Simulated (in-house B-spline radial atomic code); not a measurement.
**Rn¹⁴⁺: excited configurations in jj coupling**

Wanted: excitation energies of Rn¹⁴⁺ as differences of total energies (ΔSCF).

The numbers are computed with in-house B-spline radial atomic code version 1 (Dirac-Hartree-Fock, average of configuration, Fermi nucleus, basis-set limit), except any that are marked as measured or tabulated.

**1. The atom as given**

| Property | Result |
| --- | --- |
| element | radon (Z = 86) |
| charge | +14 |
| electrons | 72 |
| configuration | 1s2 2s2 2p6 3s2 3p6 3d10 4s2 4p6 4d10 4f14 5s2 5p6 5d-4 |
| Hamiltonian | Dirac-Coulomb |
| nucleus | Fermi, rms radius 5.691 fm |

In configurations, a minus sign after the shell means j = l − 1/2 and a plus sign j = l + 1/2; the count of electrons follows.

Settings, as recorded:

```ini
Z = 86
electrons = 72.0
configuration = 1s2 2s2 2p6 3s2 3p6 3d10 4s2 4p6 4d10 4f14 5s2 5p6 5d-4
hamiltonian = dirac
method = hf
spin_polarised = False
nucleus = fermi
rms_radius = 5.6915
mass_number = 222
atomic_mass = 222.017576017
speed_of_light = 137.035999084
```

The reference is known from an earlier run: -23541.418918 hartree in all. Up to eight levels, counted from the top:

| orbital | occupation | energy (eV) | <r> (bohr) |
| --- | --- | --- | --- |
| 4d3/2 | 4 | -844.96 | 0.3896 |
| 4d5/2 | 6 | -812.50 | 0.4011 |
| 4f5/2 | 6 | -508.21 | 0.3994 |
| 4f7/2 | 8 | -500.05 | 0.4039 |
| 5s1/2 | 2 | -471.57 | 0.7524 |
| 5p1/2 | 2 | -418.59 | 0.7851 |
| 5p3/2 | 4 | -373.35 | 0.8468 |
| 5d3/2 | 4 | -293.89 | 0.9336 |

**2. 1s2 2s2 2p6 3s2 3p6 3d10 4s2 4p6 4d10 4f-5 4f+8 5s2 5p6 5d-4 7p-1**

Settings: those of step 1 with these lines changed.

```diff
@@ -2,3 +2,3 @@
 electrons = 72.0
-configuration = 1s2 2s2 2p6 3s2 3p6 3d10 4s2 4p6 4d10 4f14 5s2 5p6 5d-4
+configuration = 1s2 2s2 2p6 3s2 3p6 3d10 4s2 4p6 4d10 4f-5 4f+8 5s2 5p6 5d-4 7p-1
 hamiltonian = dirac
```

Main fields of the result record, rounded:

```text
{
  "status": "converged",
  "iterations": 9,
  "energy [hartree]": {"total": -23527.7018254, "kinetic": 27873.9657577, "nuclear": -59174.8007626, "coulomb": 8174.67178944, "exact_exchange": -401.538609904},
  "breit [hartree]": {"gaunt": 32.86137, "retardation": -3.478807, "frequency_dependence": -0.7173164},
  "qed [hartree]": {"self_energy": 25.47646, "uehling": -5.757292, "wichmann_kroll": 0.2823994},
  "recoil [hartree]": 0.03417802,
  "total_with_corrections [hartree]": -23479.0008282,
  "orbitals [hartree, bohr; first row names the columns]": [
    ["name", "occ", "eps", "<r>"],
    ["1s1/2", 2.0, -3652.2021, 0.015043],
    ["2s1/2", 2.0, -679.94034, 0.062499],
    ["2p1/2", 2.0, -653.49094, 0.051098],
    ["2p3/2", 4.0, -552.23242, 0.060482],
    ["3s1/2", 2.0, -177.91289, 0.16226],
    ["3p1/2", 2.0, -165.97233, 0.15317],
    ["3p3/2", 4.0, -142.81068, 0.17009],
    ["3d3/2", 4.0, -123.64135, 0.14748],
    ["3d5/2", 6.0, -118.84872, 0.15268],
    ["4s1/2", 2.0, -52.046826, 0.35481],
    ["4p1/2", 2.0, -46.733895, 0.35457],
    ["4p3/2", 4.0, -40.781442, 0.38757],
    ["4d3/2", 4.0, -32.145236, 0.38744],
    ["4d5/2", 6.0, -31.04599, 0.39849],
    ["4f5/2", 5.0, -19.859964, 0.3941],
    ["4f7/2", 8.0, -19.591147, 0.39831],
    ["5s1/2", 2.0, -18.080843, 0.74265],
    ["5p1/2", 2.0, -16.105023, 0.7729],
    ["5p3/2", 4.0, -14.378166, 0.83271],
    ["5d3/2", 4.0, -11.389858, 0.91222],
    ["7p1/2", 1.0, -4.6843678, 2.3803]
  ],
  "sum_r [bohr^k]": {"-1": 688.1658, "1": 27.77438, "2": 21.66314},
  "energy_minus_base [hartree]": 13.7170922,
  "energy_minus_base_with_corrections [hartree]": 13.7271292
}
```

It took 1.8 s on 1 thread, shared host.

energy_minus_base is the energy less that of the reference run.

**3. Run with 1s2 2s2 2p6 3s2 3p6 3d10 4s2 4p6 4d-4 4d+5 4f14 5s2 5p6 5d+4 9s1**

Settings, as recorded:

```ini
Z = 86
electrons = 72.0
configuration = 1s2 2s2 2p6 3s2 3p6 3d10 4s2 4p6 4d-4 4d+5 4f14 5s2 5p6 5d+4 9s1
hamiltonian = dirac
method = hf
spin_polarised = False
nucleus = fermi
rms_radius = 5.6915
mass_number = 222
atomic_mass = 222.017576017
speed_of_light = 137.035999084
```

Main fields:

```text
{
  "status": "converged",
  "iterations": 9,
  "energy [hartree]": {"total": -23513.3085002, "kinetic": 27857.432587, "nuclear": -59122.2012786, "coulomb": 8151.12886747, "exact_exchange": -399.668676106},
  "breit [hartree]": {"gaunt": 32.81539, "retardation": -3.47222, "frequency_dependence": -0.7175948},
  "qed [hartree]": {"self_energy": 25.47823, "uehling": -5.757791, "wichmann_kroll": 0.2824222},
  "recoil [hartree]": 0.03417858,
  "total_with_corrections [hartree]": -23464.6458906,
  "orbitals [hartree, bohr; first row names the columns]": [
    ["name", "occ", "eps", "<r>"],
    ["1s1/2", 2.0, -3652.822, 0.015043],
    ["2s1/2", 2.0, -680.46323, 0.062491],
    ["2p1/2", 2.0, -654.01857, 0.05109],
    ["2p3/2", 4.0, -552.76798, 0.060472],
    ["3s1/2", 2.0, -178.20988, 0.16222],
    ["3p1/2", 2.0, -166.29806, 0.15314],
    ["3p3/2", 4.0, -143.0977, 0.17003],
    ["3d3/2", 4.0, -123.98148, 0.14752],
    ["3d5/2", 6.0, -119.15057, 0.15275],
    ["4s1/2", 2.0, -52.278658, 0.35481],
    ["4p1/2", 2.0, -47.01194, 0.35484],
    ["4p3/2", 4.0, -40.962899, 0.38762],
    ["4d3/2", 4.0, -32.452146, 0.38816],
    ["4d5/2", 5.0, -31.363386, 0.39662],
    ["4f5/2", 6.0, -20.121356, 0.39338],
    ["4f7/2", 8.0, -19.791648, 0.3992],
    ["5s1/2", 2.0, -18.329516, 0.74183],
    ["5p1/2", 2.0, -16.035688, 0.76895],
    ["5p3/2", 4.0, -14.78151, 0.83194],
    ["5d5/2", 4.0, -11.370389, 0.93113],
    ["9s1/2", 1.0, -2.4751006, 4.5701]
  ],
  "sum_r [bohr^k]": {"-1": 687.5542, "1": 30.01994, "2": 38.69687},
  "energy_minus_base [hartree]": 28.1104174,
  "energy_minus_base_with_corrections [hartree]": 28.0820668
}
```

Wall time 2 s (1 thread, shared host).

Radial density 4πr²n(r) and radial functions P(r) = rR(r):

| r (bohr) | 4πr²n | 4d5/2 | 5d5/2 | 9s1/2 |
| --- | --- | --- | --- | --- |
| 0.00196 | 39.06 | 0.0002 | 0.0001 | 0.0394 |
| 0.00315 | 66.71 | 0.0006 | 0.0003 | 0.0498 |
| 0.00506 | 100.7 | 0.0024 | 0.0011 | 0.0573 |
| 0.00814 | 126.1 | 0.0090 | 0.0041 | 0.0540 |
| 0.0131 | 124.3 | 0.0316 | 0.0145 | 0.0285 |
| 0.0210 | 113.9 | 0.1016 | 0.0466 | -0.0247 |
| 0.0337 | 145.0 | 0.2870 | 0.1313 | -0.0810 |
| 0.0542 | 157.8 | 0.6591 | 0.2992 | -0.0630 |
| 0.0870 | 129.9 | 1.0489 | 0.4638 | 0.0682 |
| 0.140 | 153.4 | 0.7297 | 0.2762 | 0.1036 |
| 0.225 | 91.97 | -0.7638 | -0.4208 | -0.1252 |
| 0.361 | 101.6 | -1.7897 | -0.5729 | -0.0572 |
| 0.579 | 37.69 | -1.0190 | 0.5774 | 0.2368 |
| 0.931 | 17.77 | -0.1609 | 1.2189 | -0.2274 |
| 1.50 | 1.376 | -0.0028 | 0.4679 | 0.1133 |
| 2.40 | 0.006811 | 0.0001 | 0.0315 | -0.0488 |
| 3.86 | 0.006910 | 0.0000 | 0.0001 | 0.0831 |
| 6.20 | 0.1641 | 0.0000 | 0.0000 | 0.4051 |
| 9.96 | 2.693e-05 | 0.0000 | 0.0000 | 0.0052 |
| 16.0 | 1.193e-08 | 0.0000 | 0.0000 | 0.0001 |

Clear maxima of the radial density (full grid of the record): 0.010, 0.043, 0.14, 0.36, 3.0, 4.9 bohr.

**4. 1s2 2s2 2p6 3s2 3p6 3d10 4s2 4p6 4d10 4f14 5s2 5p-1 5p+4 5d+4 8p+1**

Settings, as recorded:

```ini
Z = 86
electrons = 72.0
configuration = 1s2 2s2 2p6 3s2 3p6 3d10 4s2 4p6 4d10 4f14 5s2 5p-1 5p+4 5d+4 8p+1
hamiltonian = dirac
method = hf
spin_polarised = False
nucleus = fermi
rms_radius = 5.6915
mass_number = 222
atomic_mass = 222.017576017
speed_of_light = 137.035999084
```

Main fields:

```text
{
  "status": "converged",
  "iterations": 9,
  "energy [hartree]": {"total": -23528.5670841, "kinetic": 27866.8482, "nuclear": -59188.6370478, "coulomb": 8195.46264132, "exact_exchange": -402.240877634},
  "breit [hartree]": {"gaunt": 32.81127, "retardation": -3.473834, "frequency_dependence": -0.7184289},
  "qed [hartree]": {"self_energy": 25.47257, "uehling": -5.756133, "wichmann_kroll": 0.2823348},
  "recoil [hartree]": 0.0341671,
  "total_with_corrections [hartree]": -23479.9151366,
  "orbitals [hartree, bohr; first row names the columns]": [
    ["name", "occ", "eps", "<r>"],
    ["1s1/2", 2.0, -3651.9908, 0.015043],
    ["2s1/2", 2.0, -679.57776, 0.062493],
    ["2p1/2", 2.0, -653.10281, 0.051092],
    ["2p3/2", 4.0, -551.89988, 0.060476],
    ["3s1/2", 2.0, -177.42943, 0.16226],
    ["3p1/2", 2.0, -165.48735, 0.1532],
    ["3p3/2", 4.0, -142.33084, 0.1701],
    ["3d3/2", 4.0, -123.16697, 0.14758],
    ["3d5/2", 6.0, -118.38743, 0.15264],
    ["4s1/2", 2.0, -51.718122, 0.35566],
    ["4p1/2", 2.0, -46.375333, 0.35629],
    ["4p3/2", 4.0, -40.510674, 0.38875],
    ["4d3/2", 4.0, -31.869028, 0.38984],
    ["4d5/2", 6.0, -30.818405, 0.40023],
    ["4f5/2", 6.0, -19.542652, 0.39702],
    ["4f7/2", 8.0, -19.302762, 0.40318],
    ["5s1/2", 2.0, -17.983308, 0.7471],
    ["5p1/2", 1.0, -15.838249, 0.77422],
    ["5p3/2", 4.0, -14.558586, 0.83842],
    ["5d5/2", 4.0, -11.209036, 0.93754],
    ["8p3/2", 1.0, -3.0842688, 3.6175]
  ],
  "sum_r [bohr^k]": {"-1": 688.3267, "1": 28.8536, "2": 29.78669},
  "energy_minus_base [hartree]": 12.8518335,
  "energy_minus_base_with_corrections [hartree]": 12.8128208
}
```

Wall time 2 s (1 thread, shared host).

**5. Run with 1s2 2s2 2p6 3s2 3p6 3d10 4s2 4p6 4d-4 4d+5 4f14 5s2 5p6 5d-4 9f-1**

Settings, as recorded:

```ini
Z = 86
electrons = 72.0
configuration = 1s2 2s2 2p6 3s2 3p6 3d10 4s2 4p6 4d-4 4d+5 4f14 5s2 5p6 5d-4 9f-1
hamiltonian = dirac
method = hf
spin_polarised = False
nucleus = fermi
rms_radius = 5.6915
mass_number = 222
atomic_mass = 222.017576017
speed_of_light = 137.035999084
```

Main fields:

```text
{
  "status": "converged",
  "iterations": 9,
  "energy [hartree]": {"total": -23513.5743863, "kinetic": 27859.2445595, "nuclear": -59125.0776421, "coulomb": 8152.85496283, "exact_exchange": -400.59626659},
  "breit [hartree]": {"gaunt": 32.83008, "retardation": -3.472143, "frequency_dependence": -0.7169121},
  "qed [hartree]": {"self_energy": 25.4745, "uehling": -5.757457, "wichmann_kroll": 0.2824064},
  "recoil [hartree]": 0.03417817,
  "total_with_corrections [hartree]": -23464.8997351,
  "orbitals [hartree, bohr; first row names the columns]": [
    ["name", "occ", "eps", "<r>"],
    ["1s1/2", 2.0, -3652.7816, 0.015043],
    ["2s1/2", 2.0, -680.43043, 0.062492],
    ["2p1/2", 2.0, -654.02264, 0.051092],
    ["2p3/2", 4.0, -552.71138, 0.060472],
    ["3s1/2", 2.0, -178.18959, 0.16223],
    ["3p1/2", 2.0, -166.28913, 0.15315],
    ["3p3/2", 4.0, -143.0717, 0.17003],
    ["3d3/2", 4.0, -124.00747, 0.14747],
    ["3d5/2", 6.0, -119.1015, 0.15278],
    ["4s1/2", 2.0, -52.261698, 0.35485],
    ["4p1/2", 2.0, -47.040234, 0.35463],
    ["4p3/2", 4.0, -40.932193, 0.38774],
    ["4d3/2", 4.0, -32.522035, 0.3873],
    ["4d5/2", 5.0, -31.296025, 0.39844],
    ["4f5/2", 6.0, -20.141661, 0.39426],
    ["4f7/2", 8.0, -19.756505, 0.39883],
    ["5s1/2", 2.0, -18.340385, 0.74242],
    ["5p1/2", 2.0, -16.370568, 0.77246],
    ["5p3/2", 4.0, -14.631388, 0.83223],
    ["5d3/2", 4.0, -11.65412, 0.91022],
    ["9f5/2", 1.0, -1.7509878, 6.0497]
  ],
  "sum_r [bohr^k]": {"-1": 687.5876, "1": 31.43341, "2": 56.42652},
  "energy_minus_base [hartree]": 27.8445312,
  "energy_minus_base_with_corrections [hartree]": 27.8282223
}
```

It took 3.5 s on 1 thread, shared host.

**6. All configurations in order**

| net move | configuration | energy above the reference (eV) | with Breit, QED, recoil (eV) | largest <r> (bohr) |
| --- | --- | --- | --- | --- |
| 4×5d3/2, 5p1/2 → 4×5d5/2, 8p3/2 | 1s2 2s2 2p6 3s2 3p6 3d10 4s2 4p6 4d10 4f14 5s2 5p-1 5p+4 5d+4 8p+1 | 349.72 | 348.65 | 3.62 |
| 4f5/2 → 7p1/2 | 1s2 2s2 2p6 3s2 3p6 3d10 4s2 4p6 4d10 4f-5 4f+8 5s2 5p6 5d-4 7p-1 | 373.26 | 373.53 | 2.38 |
| 4d5/2 → 9f5/2 | 1s2 2s2 2p6 3s2 3p6 3d10 4s2 4p6 4d-4 4d+5 4f14 5s2 5p6 5d-4 9f-1 | 757.69 | 757.24 | 6.05 |
| 4d5/2, 4×5d3/2 → 4×5d5/2, 9s | 1s2 2s2 2p6 3s2 3p6 3d10 4s2 4p6 4d-4 4d+5 4f14 5s2 5p6 5d+4 9s1 | 764.92 | 764.15 | 4.57 |

The energies run from 349.72 eV (4×5d3/2, 5p1/2 → 4×5d5/2, 8p3/2) to 764.92 eV (4d5/2, 4×5d3/2 → 4×5d5/2, 9s). 4 of them lie more than 2 % above the ionisation threshold that Koopmans' theorem gives (293.89 eV), where such states can decay by emitting an electron. Two partly filled shells share a symmetry and can mix in the average, which may lower the energy, for: 4d5/2, 4×5d3/2 → 4×5d5/2, 9s. These are averages over configurations, without correlation, not spectroscopic levels.
